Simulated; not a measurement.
# SiGeS3: properties of a relaxed candidate, part 3 of 3

Aim: for this structure of SiGeS3, get its elastic tensor, locate the band edges and the effective masses and see how the gap depends on the level of theory.

DFT PBE, scalar-relativistic, plane waves, PAW.

### Step 5. Level of theory: r2SCAN

input.yaml reads:

```yaml
crystal:
  lattice:
    - [3.4057237406, 0.0, 0.0]
    - [0.0, 3.2577394508, 6.4539483228]
    - [0.0, -3.2577394508, 6.4539483228]
  atoms:
    - { symbol: Si, position: [0.0, 0.0604012944, 0.0604012944] }
    - { symbol: Ge, position: [0.5, 0.563420295, 0.563420295] }
    - { symbol: S, position: [0.5, 0.954114454, 0.954114454] }
    - { symbol: S, position: [0.0, 0.891587335, 0.4224765815] }
    - { symbol: S, position: [0.0, 0.4224765815, 0.891587335] }
basis:
  ecutwfc: 500
kpoints:
  mp_grid: { grid: [8, 6, 6] }
  band_path:
    path:
      - [[0.0, 0.0, 0.0], [0.0, 0.5, 0.5], [0.0, 0.6863026, 0.3136974]]
      - [[0.0, 0.3136974, -0.3136974], [0.0, 0.0, 0.0], [0.5, 0.0, 0.0], [0.5, 0.3136974, -0.3136974]]
      - [[0.5, 0.6863026, 0.3136974], [0.5, 0.5, 0.5], [0.0, 0.5, 0.5]]
      - [[0.0, 0.0, 0.0], [0.0, 0.5, 0.0], [0.5, 0.5, 0.0], [0.5, 0.0, 0.0], [0.5, 0.5, 0.5]]
    npoints: 14
hamiltonian:
  xc: r2scan
scf:
  occupations: { method: gaussian, width: 0.02 }
  n_extra_bands: 12
output:
  forces: true
  stress: true
  eigenvalues: true
  populations: true
  dos: { projected: true, de: 0.02, nscf_kmesh: { grid: [12, 9, 9] } }
  bader: true
  write_density: true
  write_potential: true
  elf: true
  volumetric_format: npy
```

Started as:

```console
$ dft run input.yaml --threads 1 --pin off --max-ram 2560MiB --backend cpu --events-out ev --progress --plain --runs-dir out
```

The program printed:

```text
Warning: RAYON_NUM_THREADS=1 ignored (pool sized by the plan → 1); use --threads N
scf.n_extra_bands = 12 over 18 filled bands (N_el = 36.0): the run solves 30 bands
Engine: dft, x86_64-unknown-linux-gnu
Pseudopotentials: kind: paw
Pseudopotential: Si, paw, valence charge 4, recommended cutoff 500 eV (meta_gga), Si.paw
Pseudopotential: Ge, paw, valence charge 14, recommended cutoff 500 eV (meta_gga), Ge.paw
Pseudopotential: S, paw, valence charge 6, recommended cutoff 500 eV (meta_gga), S.paw
Functional definition: r2SCAN
  parameter k0 = 0.174
  parameter k1 = 0.065
  parameter a1 = 4.9479
  exchange = r2scan_x(k0 = k0, k1 = k1, a1 = a1)
  correlation = r2scan_c
Crystal: 5 atoms, lattice volume = 143.213 Å³
Basis set: ecut = 500 eV, 3649 PW (Γ), exchange–correlation on 100×216×216 points (64 copies of the dense FFT grid, shifted against one another)
Bands: 30, of which v1, the nominal top of the filled ones, is band 18 counted from 1 (17 counted from 0)
Symmetry: 4 space group operations
Space group: Amm2 (ITA 38), of the structure as read, at distance tolerance 5.2e-5 Å
k-points: 65 of 288 (time reversal used)
Non-local potential: Si, projectors of the file, l = 0: 2, l = 1: 2, l = 2: 2
Non-local potential: Ge, projectors of the file, l = 0: 2, l = 1: 2, l = 2: 3, l = 3: 1
Non-local potential: S, projectors of the file, l = 0: 2, l = 1: 2, l = 2: 2
PAW form: soft (Blöchl's): semilocal exchange-correlation on the pseudo side does not see the compensation charge
PAW frozen core: Si, regenerated for the run's functional (the file was generated under x = pbe(κ = 0.804, μ = 0.2195149727645171), c = pbe(β = 0.06672455060314922))
PAW frozen core: Ge, regenerated for the run's functional (the file was generated under x = pbe(κ = 0.804, μ = 0.2195149727645171), c = pbe(β = 0.06672455060314922))
PAW frozen core: S, regenerated for the run's functional (the file was generated under x = pbe(κ = 0.804, μ = 0.2195149727645171), c = pbe(β = 0.06672455060314922))
PAW one-centre angular grid: Si, 302 points (default); XC on 160 Gauss nodes
PAW one-centre angular grid: Ge, 590 points (default); XC on 160 Gauss nodes
PAW one-centre angular grid: S, 302 points (default); XC on 160 Gauss nodes
Initial density: superposition of atomic densities (neutral atoms: chi_scale 0, normalization atom), corrected by the library's trained network
Initial wavefunctions: pseudopotential atomic-orbital guess
Functional: x = r2scan, c = r2scan; τ floored in thin density (d = 2e-4 eV/Å³)
SCF iter   1: F=—  HF=-7661.701408 eV  |F-HF|=—  |Δ(HF+E_count)|=         —  Δρ=5.16e-3  dr2=5.50e-2  dr2_τ=4.31e-2  ethr=1.77e-3  ⟨swp⟩=6.7  Hψ=10584  notcnv=0  defer=50
preconditioner: auto → Resta (q_TF=auto, 2.167 Å⁻¹)  ε∞=2.7  [insulator: Δε(μ)=1.959 eV  Ē_g=12.104 eV  σ=0.020 eV  W_gap=1.00  n_scr=32 (ndim 8)  ℏωp=15.8 eV  f_vac=0.214  D(μ)=0.00/eV (n_scr^D=0)  ε∞_Penn≈2.7]
SCF iter   2: F=—  HF=-7661.742997 eV  |F-HF|=—  |Δ(HF+E_count)|=   4.16e-2  Δρ=2.68e-3  dr2=9.76e-3  dr2_τ=2.25e-4  ethr=1.53e-4  ⟨swp⟩=2.9  Hψ=4248  notcnv=0  defer=334
SCF iter   3: F=—  HF=-7661.741994 eV  |F-HF|=—  |Δ(HF+E_count)|=   1.00e-3  Δρ=1.05e-3  dr2=1.31e-3  dr2_τ=3.00e-5  ethr=2.71e-5  ⟨swp⟩=2.8  Hψ=3083  notcnv=0  defer=334
SCF iter   4: F=—  HF=-7661.742057 eV  |F-HF|=—  |Δ(HF+E_count)|=   6.26e-5  Δρ=2.24e-4  dr2=9.63e-5  dr2_τ=7.18e-6  ethr=3.64e-6  ⟨swp⟩=2.0  Hψ=3168  notcnv=0  defer=334
SCF iter   5: F=—  HF=-7661.742068 eV  |F-HF|=—  |Δ(HF+E_count)|=   1.10e-5  Δρ=8.35e-5  dr2=1.38e-5  dr2_τ=2.84e-7  ethr=2.67e-7  ⟨swp⟩=2.3  Hψ=2468  notcnv=0  defer=334
SCF iter   6: F=—  HF=-7661.742085 eV  |F-HF|=—  |Δ(HF+E_count)|=   1.75e-5  Δρ=2.29e-5  dr2=1.86e-6  dr2_τ=5.73e-8  ethr=3.84e-8  ⟨swp⟩=2.0  Hψ=2287  notcnv=0  defer=334
SCF iter   7: F=—  HF=-7661.742087 eV  |F-HF|=—  |Δ(HF+E_count)|=   2.15e-6  Δρ=6.44e-6  dr2=1.29e-7  dr2_τ=2.72e-9  ethr=5.17e-9  ⟨swp⟩=2.7  Hψ=2652  notcnv=0  defer=334
SCF iter   8: F=-7661.742088 eV  HF=-7661.742088 eV  |F-HF|=3.21e-9  |Δ(HF+E_count)|=   2.81e-7  Δρ=2.01e-6  dr2=1.26e-8  dr2_τ=4.91e-10  ethr=2.78e-10  ⟨swp⟩=16.1  Hψ=14966  notcnv=0
SCF 1 converged in 8 iterations: F = -7661.742088 eV  dr2 = 1.26e-8
NSCF: frozen V_eff on 158 k-points
NSCF: frozen V_eff on 175 k-points
SCF converged after 8 iterations
Free energy (F): -7661.742088 eV
Harris-Foulkes:  -7661.742088 eV  (|F-HF|=3.21e-9)
Internal energy: -7661.742088 eV  (E = F + TS)
E sigma→0 (E₀):  -7661.742088 eV
Fermi energy:    3.312477 eV
--- Per-component energies (eV) ---
  E_band       = -310.506990
  E_kinetic    = 469.111007
  E_local      = -4190.618167  (includes V_loc(G=0)·N_el)
  E_nonlocal   = 523.460703
  E_hartree    = 1800.281368
  E_xc         = -394.384353
  E_vxc        = -400.289464  (∫ρ·V_xc dr)
  E_paw        = -4376.295275  (= ΣΔE_a)
  E_vpaw       = -332.746881  (= ΣTr[D̂ρ^β])
  E_aug_tail   = 0.000024  (compensation charges beyond the density's cutoff)
  E_vtau       = 20.013156  (kinetic-family band-sum trace: ∫τ·v_τ [+ j·A + Jᵃ·Aᵃ] dr)
  E_ewald      = -1491.805897
  E_core_change = -1.491499  (= ΣΔE_core)
  E_smearing   = -0.000000  (= −TS)
  E_closure    = -0.000000  (closes the sum)
  Σ components = -7661.742088   (vs F -7661.742088, Δ=0.00e0)
--- Forces (eV/Å), atoms counted from 1 ---
  atom   1  Si     0.00000000     0.00000000    -0.03814040
  atom   2  Ge     0.00000000     0.00000000     0.20496045
  atom   3  S      0.00000000     0.00000000     0.26784053
  atom   4  S      0.00000000     0.07349480    -0.21734294
  atom   5  S      0.00000000    -0.07349480    -0.21734294
  max |Σ_I F_I| component: 2.53e-5 eV/Å
--- Stress (GPa, compression-positive) ---
       -1.397491       0.000000       0.000000
        0.000000      -1.086611       0.000000
        0.000000       0.000000      -1.363365
  P = ⅓ Tr σ = -1.2825 GPa (-12.825 kbar)
--- Band table (eV; the first three rows and the last of 65) ---
  k-point 0: bands = ["-22.3194", "-22.3064", "-22.3038", "-22.3037", "-22.2983", "-12.6809", "-11.0513", "-10.3702", "-6.0890", "-3.4914", "-1.7293", "-0.8387", "-0.4207", "0.5653", "1.2318", "1.3244", "1.5565", "2.3364", "4.4784", "5.2034", "7.1157", "7.1230", "7.2105", "8.4481", "8.8969", "9.1268", "9.7355", "11.2473", "11.7036", "12.1204"]
  k-point 1: bands = ["-22.3194", "-22.3064", "-22.3038", "-22.3037", "-22.2983", "-12.6299", "-11.1384", "-10.4103", "-5.8252", "-3.5093", "-1.8874", "-0.8251", "-0.2837", "0.0999", "1.1861", "1.2300", "1.7132", "2.2770", "4.7239", "5.4537", "6.8481", "7.2671", "7.3107", "8.6057", "8.9813", "9.0706", "9.9920", "10.8213", "11.6402", "12.1901"]
  k-point 2: bands = ["-22.3194", "-22.3064", "-22.3038", "-22.3037", "-22.2983", "-12.5058", "-11.3463", "-10.4649", "-5.1914", "-3.5779", "-2.2847", "-0.7971", "-0.7180", "0.1516", "0.9421", "1.2259", "1.8881", "2.1634", "4.9975", "5.7398", "6.5993", "7.4780", "7.7655", "8.6703", "8.8837", "9.5384", "10.2613", "10.5612", "11.3356", "12.2188"]
  k-point 64: bands = ["-22.3217", "-22.3165", "-22.3012", "-22.2971", "-22.2898", "-11.1385", "-10.6136", "-9.6863", "-5.9427", "-5.3252", "-3.1436", "-1.6385", "-1.3813", "-0.3567", "-0.3240", "0.9143", "1.1266", "1.9071", "4.6504", "5.3895", "6.1782", "6.8298", "6.9576", "8.1754", "8.3790", "10.3164", "10.7215", "10.9187", "12.4434", "12.6645"]
--- Löwdin populations: 5 sites ---
  site symbol       q [e]
     0     Si      3.2367
     1     Ge     13.6637
     2      S      6.2729
     3      S      6.2446
     4      S      6.2446
  spilling = 0.009376 (of n_electrons = 36.000000)
--- Bader charges: 5 sites ---
  site symbol  charge [e]  shift [e]
     0     Si      2.6253     0.0188
     1     Ge      0.8963     0.0014
     2      S     -1.3133     0.0091
     3      S     -1.1041     0.0055
     4      S     -1.1041     0.0055
  estimated error of the sums over rays = 3.6e-4 e
```

Run time: 7 min. Hardware: 1 thread of Intel Xeon at 2.50GHz (Skylake/Cascade Lake), shared host; peak memory 1 GiB.

By site:

| atom | Löwdin electrons | Bader charge (e) | Bader volume (Å³) |
| --- | --- | --- | --- |
| Si1 | 3.24 | +2.63 | 6.2 |
| Ge2 | 13.66 | +0.90 | 22.9 |
| S3 | 6.27 | -1.31 | 35.8 |
| S4 | 6.24 | -1.10 | 30.8 |
| S5 | 6.24 | -1.10 | 30.8 |

The Löwdin counts miss 0.34 of the 36 electrons, which the atomic orbitals do not span, so they are no charges.

From bands.tsv, the levels nearest the gap at the path's corners, in eV from the valence-band top:

| point | band 15 | band 16 | band 17 | band 18 | band 19 | band 20 | band 21 | band 22 |
| --- | --- | --- | --- | --- | --- | --- | --- | --- |
| Γ | -1.10 | -1.01 | -0.78 | 0.00 | 2.14 | 2.87 | 4.78 | 4.79 |
| Y | -1.28 | -1.12 | -0.83 | 0.00 | 2.17 | 3.19 | 4.76 | 4.78 |
| C0 | -1.54 | -1.12 | -0.41 | -0.19 | 2.71 | 3.44 | 4.23 | 5.53 |
| Σ0 | -1.54 | -1.12 | -0.41 | -0.19 | 2.71 | 3.44 | 4.23 | 5.53 |
| Γ | -1.10 | -1.01 | -0.78 | 0.00 | 2.14 | 2.87 | 4.78 | 4.79 |
| Z | -2.69 | -1.58 | -1.29 | -0.44 | 2.37 | 3.07 | 4.13 | 4.58 |
| A0 | -2.62 | -1.66 | -1.42 | -1.21 | 3.02 | 3.67 | 3.77 | 4.09 |
| E0 | -2.62 | -1.66 | -1.42 | -1.21 | 3.02 | 3.67 | 3.77 | 4.09 |
| T | -2.66 | -1.42 | -1.21 | -0.43 | 2.31 | 3.05 | 3.84 | 4.49 |
| Y | -1.28 | -1.12 | -0.83 | 0.00 | 2.17 | 3.19 | 4.76 | 4.78 |
| Γ | -1.10 | -1.01 | -0.78 | 0.00 | 2.14 | 2.87 | 4.78 | 4.79 |
| S | -1.52 | -1.11 | -0.36 | -0.23 | 2.71 | 3.46 | 4.11 | 5.47 |
| R | -2.48 | -1.70 | -1.52 | -1.22 | 3.11 | 3.63 | 3.94 | 4.17 |
| Z | -2.69 | -1.58 | -1.29 | -0.44 | 2.37 | 3.07 | 4.13 | 4.58 |
| T | -2.66 | -1.42 | -1.21 | -0.43 | 2.31 | 3.05 | 3.84 | 4.49 |

Highest filled and lowest empty level along the path:

```
distance (1/Å)  highest filled (eV)  lowest empty (eV)
          0.00                 0.00               2.14
          0.14                 0.00               2.15
          0.28                 0.00               2.16
          0.42                 0.00               2.17
          0.54                -0.01               2.21
          0.64                -0.06               2.42
          0.74                -0.13               2.63
          0.85                -0.19               2.71
          0.98                -0.23               2.71
          1.15                -0.16               2.63
          1.32                -0.04               2.32
          1.52                -0.05               2.19
          1.78                -0.44               2.43
          2.04                -0.68               1.90
          2.31                -0.45               2.29
          2.50                -0.72               2.51
          2.68                -1.30               2.96
          2.85                -1.22               3.11
          2.98                -1.21               3.02
          3.08                -1.18               2.78
          3.18                -0.79               2.50
          3.29                -0.48               2.34
          3.47                -0.48               2.15
          3.73                -0.63               2.05
          4.00                -0.47               2.56
          4.26                 0.00               2.17
          4.38                -0.03               2.26
          4.53                -0.12               2.55
          4.68                -0.20               2.70
          4.87                -0.29               2.81
          5.13                -0.24               3.67
          5.39                -0.64               3.21
          5.66                -1.20               3.14
          5.84                -1.25               3.09
          5.99                -1.14               2.78
          6.15                -0.62               2.46
          6.30                -0.44               2.37
          6.44                -0.44               2.36
          6.58                -0.43               2.34
          6.71                -0.43               2.31
```

Counts of states by energy window (eV from the valence-band top), total and by projection:

| from | to | total | Si 3p | Ge 4s | Ge 4p | S 3s | S 3p |
| --- | --- | --- | --- | --- | --- | --- | --- |
| -8 | -7 | 1.83 | 0.07 | 0.74 | 0.02 | 0.17 | 0.61 |
| -7 | -6 | 0.69 | 0.03 | 0.14 | 0.01 | 0.14 | 0.26 |
| -6 | -5 | 1.30 | 0.15 | 0.11 | 0.08 | 0.18 | 0.65 |
| -5 | -4 | 2.24 | 0.48 | 0.02 | 0.15 | 0.13 | 1.41 |
| -4 | -3 | 2.98 | 0.44 | 0.04 | 0.28 | 0.15 | 2.01 |
| -3 | -2 | 3.29 | 0.20 | 0.07 | 0.37 | 0.12 | 2.47 |
| -2 | -1 | 4.09 | 0.03 | 0.13 | 0.26 | 0.03 | 3.57 |
| -1 | 0 | 2.80 | 0.02 | 0.27 | 0.33 | 0.02 | 2.10 |
| 0 | 1 | 0.01 | 0.00 | 0.00 | 0.00 | 0.00 | 0.01 |
| 1 | 2 | 0.01 | 0.00 | 0.00 | 0.01 | 0.00 | 0.00 |
| 2 | 3 | 1.34 | 0.22 | 0.03 | 0.61 | 0.08 | 0.23 |
| 3 | 4 | 2.05 | 0.17 | 0.04 | 0.84 | 0.10 | 0.50 |
| 4 | 5 | 4.35 | 0.58 | 0.01 | 1.39 | 0.19 | 1.21 |
| 5 | 6 | 3.53 | 0.83 | 0.01 | 0.79 | 0.14 | 0.93 |
| 6 | 7 | 2.57 | 0.73 | 0.00 | 0.17 | 0.09 | 0.52 |

Below -8 eV lie 17 or so more states.

The maps below are laid out on this run's own conventional cell (a, b, c = 3.406, 6.515, 12.908 Å).

Density in a lattice plane of the grid's cell (edges 3.41 and 12.91 Å, at 0.000 of the third edge), which holds Si and Ge and S.

Values in e/Å³, 12 rows by 6 columns:
```
 0.06  0.20  0.86  1.06  0.86  0.20
 0.01  0.01  0.04  0.06  0.04  0.01
 0.02  0.02  0.01  0.01  0.01  0.02
 0.13  0.12  0.10  0.09  0.10  0.12
 0.12  0.22  1.86 28.51  1.86  0.22
 0.04  0.10  0.39  0.76  0.39  0.10
 0.01  0.01  0.02  0.03  0.02  0.01
 0.00  0.00  0.00  0.00  0.00  0.00
 0.02  0.01  0.01  0.00  0.01  0.01
 0.15  0.10  0.04  0.02  0.04  0.10
 0.12  0.25  0.18  0.11  0.18  0.25
 0.33  0.59  1.06  1.04  1.06  0.59
```
Columns run along the first of these edges and rows up along the second, over one cell in 6 and 12 even steps from the bottom left corner. Atoms in the plane (fractional): Si at (0.00, 0.06), Ge at (0.50, 0.56), S at (0.50, 0.95).

ELF in the same plane.

Ten even steps from ' ' (0.00) to '@' (0.91):
```
..####  ####
  ++@@@@@@++
  ..##@@##..
            
            
            
  ..::..::..
  ::--..--::
  ----  ----
  **##**##**
  ==@@@@@@==
    --++--  
            
            
            
            
--::      ::
::::::..::::
==++##**##++
--@@@@**@@@@
```
Columns run along the first of these edges and rows up along the second, over one cell in 6 and 20 even steps from the bottom left corner. Atoms in the plane (fractional): Si at (0.00, 0.06), Ge at (0.50, 0.56), S at (0.50, 0.95).

Both are smooth fields of the valence electrons: close to the nuclei they are not physical.

The highest ELF values outside the cores: 0.94 beside S, off the lines to its neighbours, 0.8 Å from S; 0.91 beside Ge, off the lines to its neighbours, 1.4 Å from Ge; 0.90 on the Si–S line, 1.0 Å from Si.

### Step 6. The same geometry with PBEsol

input.yaml: that of step 5 with these lines changed.

```diff
@@ -12,3 +12,3 @@
 basis:
-  ecutwfc: 500
+  ecutwfc: 420
 kpoints:
@@ -23,3 +23,3 @@
 hamiltonian:
-  xc: r2scan
+  xc: pbesol
 scf:
```

Started as:

```console
$ dft run input.yaml --threads 1 --pin off --max-ram 2560MiB --backend cpu --events-out ev --progress --plain --runs-dir out
```

The program printed:

```text
Warning: RAYON_NUM_THREADS=1 ignored (pool sized by the plan → 1); use --threads N
scf.n_extra_bands = 12 over 18 filled bands (N_el = 36.0): the run solves 30 bands
[... 5 set-up lines as earlier in the session ...]
Functional definition: PBEsol
  exchange = pbesol_x
  correlation = pbesol_c
Crystal: 5 atoms, lattice volume = 143.213 Å³
Basis set: ecut = 420 eV, 2801 PW (Γ), exchange–correlation on 48×100×100 points (8 copies of the dense FFT grid, shifted against one another)
Bands: 30, of which v1, the nominal top of the filled ones, is band 18 counted from 1 (17 counted from 0)
[... 2 set-up lines as earlier in the session ...]
k-points: 65 of 288 (time reversal used)
[... 4 set-up lines as earlier in the session ...]
PAW frozen core: Si, regenerated for the run's functional, and the local potential with it (the file was generated under x = pbe(κ = 0.804, μ = 0.2195149727645171), c = pbe(β = 0.06672455060314922))
PAW frozen core: Ge, regenerated for the run's functional, and the local potential with it (the file was generated under x = pbe(κ = 0.804, μ = 0.2195149727645171), c = pbe(β = 0.06672455060314922))
PAW frozen core: S, regenerated for the run's functional, and the local potential with it (the file was generated under x = pbe(κ = 0.804, μ = 0.2195149727645171), c = pbe(β = 0.06672455060314922))
[... 5 set-up lines as earlier in the session ...]
Functional: x = pbesol(κ = 0.804, μ = 0.12345679012345678), c = pbesol(β = 0.046)
SCF iter   1: F=—  HF=-7531.864932 eV  |F-HF|=—  |Δ(HF+E_count)|=         —  Δρ=3.08e-3  dr2=2.51e-2  ethr=1.77e-3  ⟨swp⟩=6.3  Hψ=10229  notcnv=0  defer=56
preconditioner: auto → Resta (q_TF=auto, 2.167 Å⁻¹)  ε∞=2.9  [insulator: Δε(μ)=1.588 eV  Ē_g=11.357 eV  σ=0.020 eV  W_gap=1.00  n_scr=32 (ndim 8)  ℏωp=15.8 eV  f_vac=0.214  D(μ)=0.00/eV (n_scr^D=0)  ε∞_Penn≈2.9]
SCF iter   2: F=—  HF=-7531.860442 eV  |F-HF|=—  |Δ(HF+E_count)|=   4.49e-3  Δρ=1.49e-3  dr2=4.45e-3  ethr=6.98e-5  ⟨swp⟩=2.6  Hψ=3373  notcnv=0  defer=339
SCF iter   3: F=—  HF=-7531.860416 eV  |F-HF|=—  |Δ(HF+E_count)|=   2.57e-5  Δρ=4.45e-4  dr2=6.09e-4  ethr=1.24e-5  ⟨swp⟩=2.0  Hψ=2522  notcnv=0  defer=339
SCF iter   4: F=—  HF=-7531.860509 eV  |F-HF|=—  |Δ(HF+E_count)|=   9.31e-5  Δρ=1.68e-4  dr2=8.14e-5  ethr=1.69e-6  ⟨swp⟩=2.0  Hψ=2107  notcnv=0  defer=339
SCF iter   5: F=—  HF=-7531.860634 eV  |F-HF|=—  |Δ(HF+E_count)|=   1.25e-4  Δρ=5.70e-5  dr2=1.09e-5  ethr=2.26e-7  ⟨swp⟩=2.2  Hψ=2246  notcnv=0  defer=339
SCF iter   6: F=—  HF=-7531.860653 eV  |F-HF|=—  |Δ(HF+E_count)|=   1.91e-5  Δρ=1.91e-5  dr2=1.26e-6  ethr=3.02e-8  ⟨swp⟩=2.8  Hψ=2843  notcnv=0  defer=339
SCF iter   7: F=—  HF=-7531.860655 eV  |F-HF|=—  |Δ(HF+E_count)|=   1.86e-6  Δρ=1.17e-5  dr2=4.29e-7  ethr=3.51e-9  ⟨swp⟩=2.0  Hψ=2781  notcnv=0  defer=339
SCF iter   8: F=-7531.860655 eV  HF=-7531.860655 eV  |F-HF|=5.82e-8  |Δ(HF+E_count)|=   1.12e-7  Δρ=2.71e-6  dr2=2.16e-8  ethr=2.78e-10  ⟨swp⟩=13.6  Hψ=14681  notcnv=0
SCF 1 converged in 8 iterations: F = -7531.860655 eV  dr2 = 2.16e-8
NSCF: frozen V_eff on 158 k-points
NSCF: frozen V_eff on 175 k-points
```

Wall time 4.7 min (1 thread of Intel Xeon at 2.50GHz (Skylake/Cascade Lake), shared host).

Time ran out before the run ended; nothing from it is used below.

### Step 7. The levels side by side

| level | gap (eV) | pressure (GPa) | CPU time | against the first |
| --- | --- | --- | --- | --- |
| PBE | 1.61 | 0.0 | 4.3 min | × 1 |
| r2SCAN | 1.90 | -1.3 | 7 min | × 1.6 |

All at the geometry relaxed with the first.

### Step 8. Results

What follows sums up all 3 parts.

| quantity | value |
| --- | --- |
| gap over the zone | 1.61 eV, indirect |
| valence top, conduction bottom (fractional k) | (0.000, 0.000, 0.000), (0.328, 0.000, 0.000) |
| hole masses | 0.31 to 2.99 m0 along the directions sampled, bands without a fitted extremum left out |
| electron masses | 0.40 to 4.34 m0 along the directions sampled |
| gap (r2SCAN) | 1.90 eV, indirect on the path |
| Bader charges (r2SCAN) | Si +2.63, Ge +0.90, S -1.31 to -1.10 e |

The curvatures give 0.40 to 4.34 m0 for electrons and 0.31 to 2.99 m0 for holes. These cover the sampled directions only, and leave out those where a band is flat or has no extremum. The gap runs from 1.61 eV with PBE to 1.90 eV with r2SCAN. At this fixed cell r2SCAN gives -1.3 GPa, so it would relax to a smaller volume.
